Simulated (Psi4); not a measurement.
# C2H3I (SMILES C=CI) at PBE/def2-SVP (core potential)

Aim: the vertical ionisation energy of C2H3I at PBE/def2-SVP (core potential), from 2 runs. 

Program for the calculation: Psi4 1.11.

## 1. The structure to begin with

C2H3I has 6 atoms, charge 0, and is taken as a singlet. SMILES: `C=CI`. The coordinates come from a PBE0-D4/def2-TZVP relaxation.

Bond lengths: C1–C2 1.320 Å, C2–I3 2.078 Å, C1–H4 1.083 Å, C1–H5 1.086 Å, C2–H6 1.082 Å. Angles: C1–C2–I3 123.7°, C1–C2–H6 123.5°, I3–C2–H6 112.8°, C2–C1–H4 122.8°, C2–C1–H5 119.6°, H4–C1–H5 117.7°.

## 2. The energy at PBE/def2-SVP (core potential)

Input file c2h3i.inp:

```
memory 1600 MB

molecule molecule1 {
  0 1
  C
  C 1 R2
  I 2 R3 1 A3
  H 1 R4 2 A4 3 D4
  H 1 R5 4 A5 2 D5
  H 2 R6 1 A6 4 D6

  R2 = 1.319608
  R3 = 2.078216
  A3 = 123.69584
  R4 = 1.083015
  A4 = 122.78865
  D4 = -0.001
  R5 = 1.085537
  A5 = 117.66011
  D5 = -179.99806
  R6 = 1.082278
  A6 = 123.51821
  D6 = -179.99962
  units angstrom
  symmetry c1
}

set {
  puream true
  e_convergence 1e-09
  d_convergence 1e-08
  scf_type pk
  dft_radial_points 99
  dft_spherical_points 590
}

e_tot = energy('pbe/def2-SVP')
print_variables()
```

Started as:

```
$ psi4 -n 1 c2h3i.inp c2h3i.out
```

c2h3i.out, cut to the lines that bear on the results:

```text
[...]
    !!!  WARNING: ECP capability is in beta. Please check occupations closely.  !!!
[...]
  Running in c1 symmetry.
[...]
  Nuclear repulsion =  105.312837752833062
[...]
  Multiplicity = 1
[...]
  Nalpha       = 20
  Nbeta        = 20
[...]
    Number of basis functions: 69
[...]
   @RKS iter   1:  -375.17953457294499   -2.61240e+00   1.05729e-02 DIIS/ADIIS
[...]
   @RKS iter  12:  -375.50381255146198   -1.70530e-13   2.36040e-09 DIIS
[...]
    Orbital Energies [Eh]
    ---------------------
    Doubly Occupied:
       1A     -9.943976     2A     -9.911211     3A     -6.608552
       4A     -4.679522     5A     -4.664284     6A     -4.663614
       7A     -1.816637     8A     -1.811913     9A     -1.811507
      10A     -1.798952    11A     -1.798951    12A     -0.720901
      13A     -0.633317    14A     -0.514013    15A     -0.427311
      16A     -0.389268    17A     -0.313501    18A     -0.291521
      19A     -0.230730    20A     -0.216830
[...]
  @RKS Final Energy:  -375.50381255146198
   => Energetics <=
    Nuclear Repulsion Energy =            105.3128377528330617
    One-Electron Energy =                -831.2260195510384619
    Two-Electron Energy =                 384.4298573231388332
    DFT Exchange-Correlation Energy =     -34.0204880763953952
    Empirical Dispersion Energy =           0.0000000000000000
    VV10 Nonlocal Energy =                  0.0000000000000000
    Total Energy =                       -375.5038125514619765
[...]
 Multipole Moments:
 ------------------------------------------------------------------------------------
     Multipole            Electronic (a.u.)      Nuclear  (a.u.)        Total (a.u.)
 ------------------------------------------------------------------------------------
 L = 1.  Multiply by 2.5417464519 to convert [e a0] to [Debye]
 Dipole X            :          0.0000588           -0.0000765           -0.0000177
 Dipole Y            :        -27.0487829           27.3723505            0.3235675
 Dipole Z            :         28.7053614          -28.9799418           -0.2745804
 Magnitude           :                                                    0.4243705
[...]
```

Wall time 14 s (1 thread of Intel Xeon Platinum 8259CL at 2.50GHz (Skylake/Cascade Lake), shared host); peak memory 0.84 GiB.

## 3. The doublet cation, same level

Input file job.dat:

```
memory 1600 MB

molecule geom {
  1 2
  C     -0.622970     0.068690    -0.457440
  C      0.372870     0.151340     0.404440
  I      1.844550    -1.301740     0.608640
  H     -0.748780    -0.771200    -1.129510
  H     -1.355590     0.868170    -0.507340
  H      0.509920     0.984730     1.081200
  symmetry c1
}

set {
  basis def2-SVP
  reference uks
  puream true
  e_convergence 1e-09
  d_convergence 1e-08
  scf_type pk
  dft_radial_points 99
  dft_spherical_points 590
  maxiter 100
}

e_tot, wfn = energy("pbe", return_wfn=True)
```

Started as:

```
$ psi4 -i job.dat -o job.out -n 1
```

job.out, cut to the lines that bear on the results:

```text
[...]
    !!!  WARNING: ECP capability is in beta. Please check occupations closely.  !!!
[...]
  Running in c1 symmetry.
[...]
  Nuclear repulsion =  105.312840774692205
[...]
  Multiplicity = 2
[...]
  Nalpha       = 20
  Nbeta        = 19
[...]
    Number of basis functions: 69
[...]
   @UKS iter   1:  -374.96403409517387   -2.39063e+00   8.59334e-03 DIIS/ADIIS
[...]
   @UKS iter  14:  -375.17007951519003   -3.46745e-12   6.58787e-09 DIIS
[...]
   @S^2 Observed:                7.533704140E-01
[...]
    Orbital Energies [Eh]
    ---------------------
    Alpha Occupied:
       1A    -10.189845     2A    -10.165278     3A     -6.884356
       4A     -4.951144     5A     -4.950040     6A     -4.933654
       7A     -2.093239     8A     -2.092596     9A     -2.079408
      10A     -2.078488    11A     -2.074462    12A     -0.974101
      13A     -0.894718    14A     -0.745551    15A     -0.660167
      16A     -0.627462    17A     -0.548309    18A     -0.547455
      19A     -0.483138    20A     -0.475655
    Alpha Virtual:
      21A     -0.287652    22A     -0.287373    23A     -0.128674
      24A     -0.105006    25A     -0.036205    26A      0.007590
[...]
  @UKS Final Energy:  -375.17007951519003
   => Energetics <=
    Nuclear Repulsion Energy =            105.3128407746922051
    One-Electron Energy =                -820.9426708532687371
    Two-Electron Energy =                 374.1863012812270313
    DFT Exchange-Correlation Energy =     -33.7265507178404746
    Empirical Dispersion Energy =           0.0000000000000000
    VV10 Nonlocal Energy =                  0.0000000000000000
    Total Energy =                       -375.1700795151900252
[...]
 Multipole Moments:
 ------------------------------------------------------------------------------------
     Multipole            Electronic (a.u.)      Nuclear  (a.u.)        Total (a.u.)
 ------------------------------------------------------------------------------------
 L = 1.  Multiply by 2.5417464519 to convert [e a0] to [Debye]
 Dipole X            :         30.0615380          -31.3934741           -1.3319361
 Dipole Y            :        -21.4401745           22.3313832            0.8912087
 Dipole Z            :          9.7666221          -10.2392173           -0.4725952
 Magnitude           :                                                    1.6708240
[...]
```

Wall time 22 s (1 thread of Intel Xeon Platinum 8259CL at 2.50GHz (Skylake/Cascade Lake), shared host); peak memory 0.84 GiB.

## 4. Summary of results

At PBE/def2-SVP (core potential):

| quantity | value |
| --- | --- |
| singlet C2H3I: total energy | -375.50381 Eh |
| singlet C2H3I: dipole moment | 1.08 D |
| singlet C2H3I: HOMO energy | -5.90 eV |
| singlet C2H3I: LUMO energy | -1.34 eV |
| singlet C2H3I: HOMO–LUMO gap | 4.56 eV |
| doublet cation: total energy | -375.17008 Eh |
| doublet cation: HOMO energy (highest over α and β) | -12.72 eV |
| doublet cation: LUMO energy (lowest over α and β) | -12.25 eV |
| doublet cation: ⟨S²⟩ | 0.753 |
| vertical ionisation energy (to the doublet cation) | 9.081 eV |

The vertical ionisation energy comes to 9.08 eV (209 kcal/mol). The negative HOMO energy of the first species, 5.90 eV, lies 3.18 eV below that difference.
